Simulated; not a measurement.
# Al2Zn: a trial structure relaxed

Where does Al2Zn go from the start given, 3R molybdenite type (R3m, No. 160)?

Computed with an electronic-structure code (DFT PBE, scalar-relativistic, plane waves, PAW, unless a step's input says otherwise).

### Step 1. Starting point

The structure is trigonal, space group R3m (No. 160). The conventional cell has a = 2.991 Å, b = 2.991 Å, c = 17.369 Å, α = 90.00°, β = 90.00°, γ = 120.00°. Al (site symmetry 3m) is surrounded by 3 Zn at 2.24 Å. Zn (site symmetry 3m) is surrounded by 6 Al at 2.24 Å.

Structure file:

```cif
data_structure
_symmetry_space_group_name_H-M 'P 1'
_symmetry_Int_Tables_number 1
_cell_length_a 6.0417
_cell_length_b 6.0417
_cell_length_c 6.0417
_cell_angle_alpha 28.660
_cell_angle_beta 28.660
_cell_angle_gamma 28.660
_cell_volume 44.85
loop_
_atom_site_label
_atom_site_type_symbol
_atom_site_fract_x
_atom_site_fract_y
_atom_site_fract_z
_atom_site_occupancy
Al1 Al 0.74840 0.74840 0.74840 1
Al2 Al 0.58490 0.58490 0.58490 1
Zn1 Zn 0.00000 0.00000 0.00000 1
```

### Step 2. Probe: one point at the start

File input.yaml:

```yaml
crystal:
  lattice:
    - [1.4953368269, 0.8633331195, 5.7897178541]
    - [-1.4953368269, 0.8633331195, 5.7897178541]
    - [0.0, -1.726666239, 5.7897178541]
  atoms:
    - { symbol: Al, position: [0.7484, 0.7484, 0.7484] }
    - { symbol: Al, position: [0.5849, 0.5849, 0.5849] }
    - { symbol: Zn, position: [0.0, 0.0, 0.0] }
basis:
  ecutwfc: 420
kpoints:
  mp_grid: { grid: [6, 6, 6] }
hamiltonian:
  xc: pbe
scf:
  occupations: { method: gaussian, width: 0.1 }
  lower_state_search: "off"
output:
  forces: true
  stress: true
  eigenvalues: true
```

Launch:

```
> dft run input.yaml --threads 1 --pin off --max-ram 2560MiB --backend cpu --events-out ev --progress --plain --runs-dir out
```

Standard output, shortened:

```text
[...]
SCF converged after 9 iterations
Free energy (F): -4390.635815 eV
[...]
E sigma→0 (E₀):  -4390.631262 eV
Entropy (-TS):   -0.009106 eV (-3.035 meV/atom)
Fermi energy:    9.705036 eV
[...]
--- Forces (eV/Å), atoms counted from 1 ---
  atom   1  Al     0.00000000     0.00000000     5.54149839
  atom   2  Al     0.00000000    -0.00000000    -5.51935742
  atom   3  Zn     0.00000000    -0.00000000    -0.02214835
[...]
--- Stress (GPa, compression-positive) ---
       36.345561       0.000000       0.000000
        0.000000      36.345561       0.000000
        0.000000       0.000000      38.096204
  P = ⅓ Tr σ = 36.9291 GPa (369.291 kbar)
--- Band table (eV; the first three rows and the last of 32) ---
  k-point 0: bands = ["-2.6528", "0.2254", "0.5052", "0.5052", "0.6549", "0.6549", "2.1569", "4.5140", "14.8032", "16.2697", "17.2336", "17.2336", "19.5833"]
[...]
```

Wall time 3.1 s (1 thread of Arm Neoverse V1, shared host); peak memory 0.3 GiB.

Read-out: pressure 36.9 GPa, largest force 5.54 eV/Å, gap on this mesh none (metal). With stress or forces this large, a rough relaxation on a coarse mesh goes ahead of the careful one.

### Step 3. A loose first relaxation

Edit input.yaml of step 2 so:

```diff
@@ -22 +22,6 @@
   eigenvalues: true
+relax:
+  adjacent_minimum: "off"
+  f_tol: 0.04
+  max_steps: 70
+  cell: { stress_tol: 0.4 }
```

Launch:

```
> dft run input.yaml --threads 1 --pin off --max-ram 2560MiB --backend cpu --events-out ev --progress --plain --runs-dir out
```

Standard output:

```text
Warning: RAYON_NUM_THREADS=1 ignored (pool sized by the plan → 1); use --threads N
basis.fft_grid_basis auto: the FFT boxes are laid along the combinations [[1, 0, -1], [0, 1, -1], [0, 0, 1]] of the cell's own vectors, 2.991, 2.991 and 6.042 Å long. The dense box has 20×20×45 points. Along the cell's own vectors, as sized, it would have 45×45×45, 5.06 times as many. Of the 6 symmetry operations that the crystal satisfies within crystal.symmetry.tolerance (time reversal apart; of a slab, those that keep its plane) the dense box along the cell's own vectors carries 6, and the one as laid loses 4 of those. basis.fft_grid_basis: typed keeps the cell's own vectors: state it where this run's energies or levels are differenced outside the engine with another run's, or held beside a run that keeps those vectors.
Engine: dft, aarch64-unknown-linux-gnu
Pseudopotentials: kind: paw
Pseudopotential: Al, paw, valence charge 3, recommended cutoff 420 eV (normal), Al.paw
Pseudopotential: Zn, paw, valence charge 12, recommended cutoff 420 eV (normal), Zn.paw
Functional definition: PBE
  parameter kappa = 0.804
  parameter beta = 0.06672455060314922
  exchange = pbe_x(kappa = kappa, mu = beta*pi^2/3)
  correlation = pbe_c(beta = beta)
Crystal: 3 atoms, lattice volume = 44.846 Å³
Basis set: ecut = 420 eV, 841 PW (Γ), FFT grids on a1−a3, a2−a3, a3, exchange–correlation on 40×40×90 points (8 copies of the dense FFT grid, shifted against one another)
Bands: 13, of which v1, the nominal top of the filled ones, is band 9 counted from 1 (8 counted from 0)
Symmetry: 6 space group operations
Space group: R3m (ITA 160), of the structure as read, at distance tolerance 3.6e-5 Å
k-points: 32 of 216 (time reversal used)
Non-local potential: Al, projectors of the file, l = 0: 2, l = 1: 2, l = 2: 1
Non-local potential: Zn, projectors of the file, l = 0: 2, l = 1: 2, l = 2: 3, l = 3: 1
PAW form: soft (Blöchl's): semilocal exchange-correlation on the pseudo side does not see the compensation charge
PAW one-centre angular grid: Al, 110 points (default); XC on 64 Gauss nodes
PAW one-centre angular grid: Zn, 590 points (default); XC on 64 Gauss nodes
Initial density: superposition of atomic densities (neutral atoms: chi_scale 0, normalization atom), corrected by the library's trained network
Initial wavefunctions: pseudopotential atomic-orbital guess
Functional: x = pbe(κ = 0.804, μ = 0.2195149727645171), c = pbe(β = 0.06672455060314922)
SCF iter   1: F=—  HF=-4390.639599 eV  |F-HF|=—  |Δ(HF+E_count)|=         —  Δρ=5.15e-3  dr2=1.59e-2  ethr=1.77e-3  ⟨swp⟩=5.5  Hψ=2603  notcnv=0
preconditioner: auto → none  [metal: Δε(μ)=0.006 eV  Ē_g=10.756 eV  σ=0.100 eV  W_gap=0.04  n_scr=4 (ndim 8)  ℏωp=23.5 eV  f_vac=0.000  D(μ)=1.77/eV (n_scr^D=16)  sad-step TF]
SCF iter   2: F=—  HF=-4390.637275 eV  |F-HF|=—  |Δ(HF+E_count)|=   2.32e-3  Δρ=2.38e-3  dr2=3.91e-3  ethr=8.84e-5  ⟨swp⟩=2.1  Hψ=877  notcnv=0
SCF iter   3: F=—  HF=-4390.636280 eV  |F-HF|=—  |Δ(HF+E_count)|=   9.96e-4  Δρ=1.94e-3  dr2=1.33e-3  ethr=2.17e-5  ⟨swp⟩=2.0  Hψ=673  notcnv=0
SCF iter   4: F=—  HF=-4390.635946 eV  |F-HF|=—  |Δ(HF+E_count)|=   3.33e-4  Δρ=5.16e-4  dr2=6.55e-4  ethr=7.41e-6  ⟨swp⟩=2.0  Hψ=676  notcnv=0
SCF iter   5: F=—  HF=-4390.635817 eV  |F-HF|=—  |Δ(HF+E_count)|=   1.29e-4  Δρ=1.67e-4  dr2=8.70e-6  ethr=3.64e-6  ⟨swp⟩=1.9  Hψ=457  notcnv=0
SCF iter   6: F=—  HF=-4390.635816 eV  |F-HF|=—  |Δ(HF+E_count)|=   1.28e-6  Δρ=1.29e-4  dr2=1.67e-5  ethr=4.83e-8  ⟨swp⟩=2.0  Hψ=677  notcnv=0  defer=1
SCF iter   7: F=—  HF=-4390.635816 eV  |F-HF|=—  |Δ(HF+E_count)|=   7.36e-8  Δρ=2.74e-5  dr2=8.11e-7  ethr=4.83e-8  ⟨swp⟩=2.1  Hψ=667  notcnv=0  defer=1
SCF iter   8: F=—  HF=-4390.635815 eV  |F-HF|=—  |Δ(HF+E_count)|=   2.44e-7  Δρ=1.16e-5  dr2=1.23e-7  ethr=4.50e-9  ⟨swp⟩=2.7  Hψ=689  notcnv=0  defer=1
SCF iter   9: F=-4390.635815 eV  HF=-4390.635815 eV  |F-HF|=6.01e-9  |Δ(HF+E_count)|=   2.23e-8  Δρ=2.72e-6  dr2=8.00e-9  ethr=5.56e-10  ⟨swp⟩=5.3  Hψ=1470  notcnv=0
SCF 1 converged in 9 iterations: F = -4390.635815 eV  dr2 = 8.00e-9
relax step   1: F+E_penalty+E_count = -4390.63581527 eV  Δ(F+E_penalty+E_count) = +0.000e0 eV  max|allowed force component| = 5.542e0 eV/Å  Δτ_max = 0.0000 Å  P = +36.929 GPa  Ω = 44.846 Å³  (9 SCF iters, dr2 threshold 1.00e-7 eV, accepted)
Crystal: 3 atoms, lattice volume = 45.697 Å³
Basis set: ecut = 420 eV, 883 PW (Γ), FFT grids on a1−a3, a2−a3, a3, exchange–correlation on 40×40×90 points (8 copies of the dense FFT grid, shifted against one another)
Initial density: handed on by an earlier stage of this run
Initial wavefunctions: those handed on with the density
iter 1 solved again at ethr=2.09e-3 eV; its pass at ethr=3.10e-3 eV (dr2=3.77e-1 eV) is discarded
SCF iter   1: F=—  HF=-4392.509553 eV  |F-HF|=—  |Δ(HF+E_count)|=         —  Δρ=1.59e-2  dr2=3.77e-1  ethr=2.09e-3  ⟨swp⟩=1.0  Hψ=3528  notcnv=0
preconditioner: auto → none  [metal: Δε(μ)=0.090 eV  Ē_g=10.230 eV  σ=0.100 eV  W_gap=0.44  n_scr=4 (ndim 8)  ℏωp=23.3 eV  f_vac=0.000  D(μ)=1.12/eV (n_scr^D=2)]
SCF iter   2: F=—  HF=-4392.480338 eV  |F-HF|=—  |Δ(HF+E_count)|=   2.92e-2  Δρ=1.14e-2  dr2=2.76e-1  ethr=2.09e-3  ⟨swp⟩=2.9  Hψ=704  notcnv=0  defer=1
SCF iter   3: F=—  HF=-4392.419199 eV  |F-HF|=—  |Δ(HF+E_count)|=   6.11e-2  Δρ=2.89e-3  dr2=3.52e-3  ethr=1.53e-3  ⟨swp⟩=2.3  Hψ=786  notcnv=0  defer=11
SCF iter   4: F=—  HF=-4392.417979 eV  |F-HF|=—  |Δ(HF+E_count)|=   1.22e-3  Δρ=2.29e-3  dr2=1.33e-3  ethr=1.96e-5  ⟨swp⟩=2.0  Hψ=665  notcnv=0  defer=11
SCF iter   5: F=—  HF=-4392.417651 eV  |F-HF|=—  |Δ(HF+E_count)|=   3.28e-4  Δρ=3.14e-4  dr2=3.47e-5  ethr=7.39e-6  ⟨swp⟩=2.6  Hψ=643  notcnv=0  defer=11
SCF iter   6: F=—  HF=-4392.417702 eV  |F-HF|=—  |Δ(HF+E_count)|=   5.04e-5  Δρ=7.49e-5  dr2=5.41e-6  ethr=1.93e-7  ⟨swp⟩=2.1  Hψ=546  notcnv=0  defer=11
SCF iter   7: F=—  HF=-4392.417701 eV  |F-HF|=—  |Δ(HF+E_count)|=   5.91e-7  Δρ=3.98e-5  dr2=1.92e-6  ethr=3.00e-8  ⟨swp⟩=2.0  Hψ=497  notcnv=0  defer=11
SCF iter   8: F=-4392.417701 eV  HF=-4392.417701 eV  |F-HF|=2.89e-8  |Δ(HF+E_count)|=   3.85e-7  Δρ=1.32e-5  dr2=6.62e-8  ethr=1.67e-9  ⟨swp⟩=6.8  Hψ=2544  notcnv=0
SCF 2 converged in 8 iterations: F = -4392.417701 eV  dr2 = 6.62e-8
relax step   2: F+E_penalty+E_count = -4392.41770069 eV  Δ(F+E_penalty+E_count) = -1.782e0 eV  max|allowed force component| = 3.378e0 eV/Å  Δτ_max = 0.1939 Å  P = +19.582 GPa  Ω = 45.697 Å³  energy of the carried Pulay correction = -6.167e-4 eV  (8 SCF iters, dr2 threshold 3.00e-7 eV, accepted)
Crystal: 3 atoms, lattice volume = 46.680 Å³
Basis set: ecut = 420 eV, 913 PW (Γ), FFT grids on a1−a3, a2−a3, a3, exchange–correlation on 40×40×90 points (8 copies of the dense FFT grid, shifted against one another)
iter 1 solved again at ethr=1.57e-3 eV; its pass at ethr=3.10e-3 eV (dr2=2.82e-1 eV) is discarded
SCF iter   1: F=—  HF=-4393.498149 eV  |F-HF|=—  |Δ(HF+E_count)|=         —  Δρ=1.57e-2  dr2=2.83e-1  ethr=1.57e-3  ⟨swp⟩=1.0  Hψ=3241  notcnv=0
preconditioner: auto → none  [metal: Δε(μ)=0.054 eV  Ē_g=9.847 eV  σ=0.100 eV  W_gap=0.30  n_scr=4 (ndim 8)  ℏωp=23.1 eV  f_vac=0.000  D(μ)=1.51/eV (n_scr^D=10)]
SCF iter   2: F=—  HF=-4393.464510 eV  |F-HF|=—  |Δ(HF+E_count)|=   3.36e-2  Δρ=7.87e-3  dr2=1.55e-1  ethr=1.57e-3  ⟨swp⟩=2.7  Hψ=732  notcnv=0  defer=2
SCF iter   3: F=—  HF=-4393.427567 eV  |F-HF|=—  |Δ(HF+E_count)|=   3.69e-2  Δρ=2.47e-3  dr2=3.15e-3  ethr=8.59e-4  ⟨swp⟩=2.1  Hψ=734  notcnv=0  defer=12
SCF iter   4: F=—  HF=-4393.426667 eV  |F-HF|=—  |Δ(HF+E_count)|=   9.00e-4  Δρ=2.16e-3  dr2=1.27e-3  ethr=1.75e-5  ⟨swp⟩=2.0  Hψ=685  notcnv=0  defer=12
SCF iter   5: F=—  HF=-4393.426418 eV  |F-HF|=—  |Δ(HF+E_count)|=   2.49e-4  Δρ=2.69e-4  dr2=2.59e-5  ethr=7.05e-6  ⟨swp⟩=2.3  Hψ=623  notcnv=0  defer=12
SCF iter   6: F=—  HF=-4393.426434 eV  |F-HF|=—  |Δ(HF+E_count)|=   1.59e-5  Δρ=3.59e-5  dr2=2.10e-6  ethr=1.44e-7  ⟨swp⟩=2.1  Hψ=663  notcnv=0  defer=12
SCF iter   7: F=—  HF=-4393.426434 eV  |F-HF|=—  |Δ(HF+E_count)|=   4.99e-7  Δρ=1.71e-5  dr2=4.52e-7  ethr=1.67e-9  ⟨swp⟩=8.5  Hψ=2556  notcnv=0
SCF iter   8: F=-4393.426433 eV  HF=-4393.426433 eV  |F-HF|=9.99e-9  |Δ(HF+E_count)|=   1.83e-7  Δρ=7.60e-6  dr2=2.68e-8  ethr=1.67e-9  ⟨swp⟩=6.1  Hψ=2108  notcnv=0
SCF 3 converged in 8 iterations: F = -4393.426433 eV  dr2 = 2.68e-8
relax step   3: F+E_penalty+E_count = -4393.42643340 eV  Δ(F+E_penalty+E_count) = -1.009e0 eV  max|allowed force component| = 1.042e0 eV/Å  Δτ_max = 0.1948 Å  P = +8.960 GPa  Ω = 46.680 Å³  energy of the carried Pulay correction = -1.315e-3 eV  (8 SCF iters, dr2 threshold 3.00e-7 eV, accepted)
[... 13 lines left out ...]
relax step   4: F+E_penalty+E_count = -4393.72947931 eV  Δ(F+E_penalty+E_count) = -3.030e-1 eV  max|allowed force component| = 3.108e-3 eV/Å  Δτ_max = 0.0716 Å  P = +3.552 GPa  Ω = 48.249 Å³  energy of the carried Pulay correction = -2.399e-3 eV  (8 SCF iters, dr2 threshold 3.00e-7 eV, accepted)
[... 12 lines left out ...]
relax step   5: F+E_penalty+E_count = -4393.90930279 eV  Δ(F+E_penalty+E_count) = -1.798e-1 eV  max|allowed force component| = 1.708e-1 eV/Å  Δτ_max = 0.0253 Å  P = +1.789 GPa  Ω = 48.430 Å³  energy of the carried Pulay correction = -2.523e-3 eV  (7 SCF iters, dr2 threshold 3.00e-7 eV, accepted)
[... 13 lines left out ...]
relax step   6: F+E_penalty+E_count = -4393.96053224 eV  Δ(F+E_penalty+E_count) = -5.123e-2 eV  max|allowed force component| = 2.033e-2 eV/Å  Δτ_max = 0.0060 Å  P = -0.404 GPa  Ω = 49.074 Å³  energy of the carried Pulay correction = -2.955e-3 eV  (8 SCF iters, dr2 threshold 3.00e-7 eV, accepted)
[... 9 lines left out ...]
relax step   7: F+E_penalty+E_count = -4393.96264020 eV  Δ(F+E_penalty+E_count) = -2.108e-3 eV  max|allowed force component| = 2.294e-2 eV/Å  Δτ_max = 0.0030 Å  P = -0.161 GPa  Ω = 49.052 Å³  energy of the carried Pulay correction = -2.940e-3 eV  (5 SCF iters, dr2 threshold 3.00e-7 eV, accepted)
Basis set: ecut = 420 eV, 951 PW (Γ), FFT grids on a1−a3, a2−a3, a3, exchange–correlation on 40×40×96 points (8 copies of the dense FFT grid, shifted against one another)
Initial wavefunctions: pseudopotential atomic-orbital guess (no wavefunctions were taken with the density)
iter 1 solved again at ethr=5.98e-7 eV; its pass at ethr=3.10e-3 eV (dr2=1.08e-4 eV) is discarded
SCF iter   1: F=—  HF=-4393.968214 eV  |F-HF|=—  |Δ(HF+E_count)|=         —  Δρ=1.18e-3  dr2=1.90e-5  ethr=5.98e-7  ⟨swp⟩=2.2  Hψ=3462  notcnv=0
preconditioner: auto → none  [metal: Δε(μ)=0.056 eV  Ē_g=9.666 eV  σ=0.100 eV  W_gap=0.31  n_scr=4 (ndim 8)  ℏωp=22.5 eV  f_vac=0.000  D(μ)=1.22/eV (n_scr^D=4)]
SCF iter   2: F=—  HF=-4393.969212 eV  |F-HF|=—  |Δ(HF+E_count)|=   9.99e-4  Δρ=5.96e-4  dr2=6.64e-6  ethr=1.06e-7  ⟨swp⟩=2.0  Hψ=576  notcnv=0
SCF iter   3: F=—  HF=-4393.969495 eV  |F-HF|=—  |Δ(HF+E_count)|=   2.82e-4  Δρ=2.10e-4  dr2=4.29e-6  ethr=3.69e-8  ⟨swp⟩=2.0  Hψ=676  notcnv=0
SCF iter   4: F=—  HF=-4393.969525 eV  |F-HF|=—  |Δ(HF+E_count)|=   3.09e-5  Δρ=2.80e-5  dr2=2.20e-6  ethr=2.38e-8  ⟨swp⟩=2.0  Hψ=663  notcnv=0
SCF iter   5: F=—  HF=-4393.969527 eV  |F-HF|=—  |Δ(HF+E_count)|=   1.06e-6  Δρ=5.43e-6  dr2=2.20e-8  ethr=1.22e-8  ⟨swp⟩=1.8  Hψ=460  notcnv=0
SCF iter   6: F=—  HF=-4393.969527 eV  |F-HF|=—  |Δ(HF+E_count)|=   2.52e-9  Δρ=1.46e-6  dr2=2.73e-9  ethr=1.22e-10  ⟨swp⟩=1.8  Hψ=470  notcnv=0
SCF iter   7: F=-4393.969527 eV  HF=-4393.969527 eV  |F-HF|=3.69e-10  |Δ(HF+E_count)|=  3.34e-10  Δρ=9.52e-7  dr2=9.02e-10  ethr=1.07e-11  ⟨swp⟩=4.1  Hψ=1307  notcnv=0
SCF 8 converged in 7 iterations: F = -4393.969527 eV  dr2 = 9.02e-10
relax step   8: F+E_penalty+E_count = -4393.96952653 eV  Δ(F+E_penalty+E_count) = -6.886e-3 eV  max|allowed force component| = 2.163e-2 eV/Å  Δτ_max = 0.0000 Å  P = -0.027 GPa  Ω = 49.052 Å³  stress off target by 1.38e-1 GPa  SCF on the basis re-selected at this cell (its energy is not comparable with the rows above)  (7 SCF iters)
basis re-selected at this cell: Δ(F+E_penalty+E_count) = -6.886e-3 eV, ΔP = +0.135 GPa vs the last step (what re-selecting the basis moved, of the pressure what is left beyond the Pulay correction that the steps carried, after the strain that the cell walked since its last selection, with what the two solves' SCF thresholds leave and, on support functions, any second-order correction that the steps lacked; it is no measure of the basis error at this ecutwfc). The dense FFT grid was sized anew with the basis: this SCF ran on 20×20×48 points, the steps before it on 20×20×45, so part of this shift can come from that change (see relax.cell in the input reference). This SCF's stress stands 1.38e-1 GPa from its target on what of the cell is left free (relax.cell.stress_tol is 4.00e-1 GPa) and its largest allowed force component is 2.16e-2 eV/Å (relax.f_tol is 4.00e-2 eV/Å): within both
SCF converged after 7 iterations
Free energy (F): -4393.969527 eV
Harris-Foulkes:  -4393.969527 eV  (|F-HF|=3.69e-10)
Internal energy: -4393.963407 eV  (E = F + TS)
E sigma→0 (E₀):  -4393.966467 eV
Entropy (-TS):   -0.006119 eV (-2.040 meV/atom)
Fermi energy:    8.631533 eV
--- Per-component energies (eV) ---
  E_band       = 47.949468
  E_kinetic    = 175.775461
  E_local      = -2286.944769  (includes V_loc(G=0)·N_el)
  E_nonlocal   = 630.358410
  E_hartree    = 1018.201792
  E_xc         = -217.132192
  E_vxc        = -110.433508  (∫ρ·V_xc dr)
  E_paw        = -2758.348555  (= ΣΔE_a)
  E_vpaw       = -397.209373  (= ΣTr[D̂ρ^β])
  E_aug_tail   = -0.000368  (compensation charges beyond the density's cutoff)
  E_ewald      = -955.873186
  E_smearing   = -0.006119  (= −TS)
  E_closure    = 0.000000  (closes the sum)
  Σ components = -4393.969527   (vs F -4393.969527, Δ=0.00e0)
--- Forces (eV/Å), atoms counted from 1 ---
  atom   1  Al    -0.00000000     0.00000000     0.01616061
  atom   2  Al    -0.00000000    -0.00000000    -0.02163784
  atom   3  Zn    -0.00000000     0.00000000     0.00546448
  max |Σ_I F_I| component: 1.28e-5 eV/Å
--- Stress (GPa, compression-positive) ---
       -0.109089      -0.000000       0.000000
       -0.000000      -0.109089      -0.000000
        0.000000      -0.000000       0.138235
  P = ⅓ Tr σ = -0.0266 GPa (-0.266 kbar)
--- Band table (eV; the first three rows and the last of 32) ---
  k-point 0: bands = ["-2.0874", "0.7089", "1.2423", "1.2423", "1.2705", "1.4606", "1.4606", "1.9313", "11.3417", "12.1563", "18.8288", "18.8288", "19.4202"]
  k-point 1: bands = ["-1.4463", "0.9218", "1.0595", "1.2095", "1.3501", "1.4382", "1.9822", "2.6724", "11.4829", "13.0845", "13.7356", "15.4895", "16.4691"]
  k-point 2: bands = ["0.3055", "0.9115", "0.9802", "1.3933", "1.5107", "1.5765", "3.4152", "4.8994", "8.2205", "10.3288", "12.7876", "13.1754", "14.9093"]
  k-point 31: bands = ["-1.3711", "-1.0205", "0.9226", "1.2423", "1.2423", "1.4607", "1.4607", "5.2895", "6.4834", "18.1349", "18.7114", "18.7114", "19.2288"]
--- Relaxed structure (7 steps of the walk, 7 accepted, 1 SCFs on fresh bases) ---
  F+E_penalty+E_count = -4393.96952653 eV   max|allowed force component| = 2.163e-2 eV/Å   (the final SCF, on the basis selected at the relaxed cell)
  cell:  # Å, volume = 49.0515 Å³
    - [1.4700784662452804, 0.8487501982165846, 6.552108460288931]
    - [-1.4700784662452804, 0.8487501982165846, 6.552108460288931]
    - [-4.725877036078991e-33, -1.697500396433169, 6.552108460288931]
  atoms:
    - { symbol: Al, position: [0.7757394485779417, 0.7757394485779417, 0.7757394485779417] }
    - { symbol: Al, position: [0.5574087499717493, 0.5574087499717493, 0.5574087499717493] }
    - { symbol: Zn, position: [0.0001518014503087492, 0.0001518014503087492, 0.00015180145030874905] }
```

It took 25 s on 1 thread of Arm Neoverse V1, shared host; peak memory 0.32 GiB.

Relaxation path:

```csv
step,E - E(step 1) (eV/cell),largest force component (eV/Å),pressure (GPa),volume (Å³)
1,0.0000,5.5415,36.93,44.85
2,-1.7819,3.3777,19.58,45.70
3,-2.7906,1.0418,8.96,46.68
4,-3.0937,0.0031,3.55,48.25
5,-3.2735,0.1708,1.79,48.43
6,-3.3247,0.0203,-0.40,49.07
7,-3.3268,0.0229,-0.16,49.05
8,-3.3337,0.0216,-0.03,49.05
```

Step 1 is the start. Step 8 repeats the geometry before it on a plane-wave basis chosen anew for that cell, so its energy need not be comparable with the rows above.

Lengths and angles in the start's conventional setting:

|  | before | after | change |
| --- | --- | --- | --- |
| a (Å) | 2.991 | 2.940 | -1.7 % |
| b (Å) | 2.991 | 2.940 | -1.7 % |
| c (Å) | 17.369 | 19.656 | +13.2 % |
| volume (Å³/atom) | 14.95 | 16.35 | +9.4 % |
| shortest distance (Å) | 2.235 | 2.732 | +22.2 % |
| space group (0.01 Å) | R3m | R3m | same |

Forces and stress were held to the start's 6 operations: a distortion of lower symmetry was not tested.

(Part 1 of 2 ends here.)
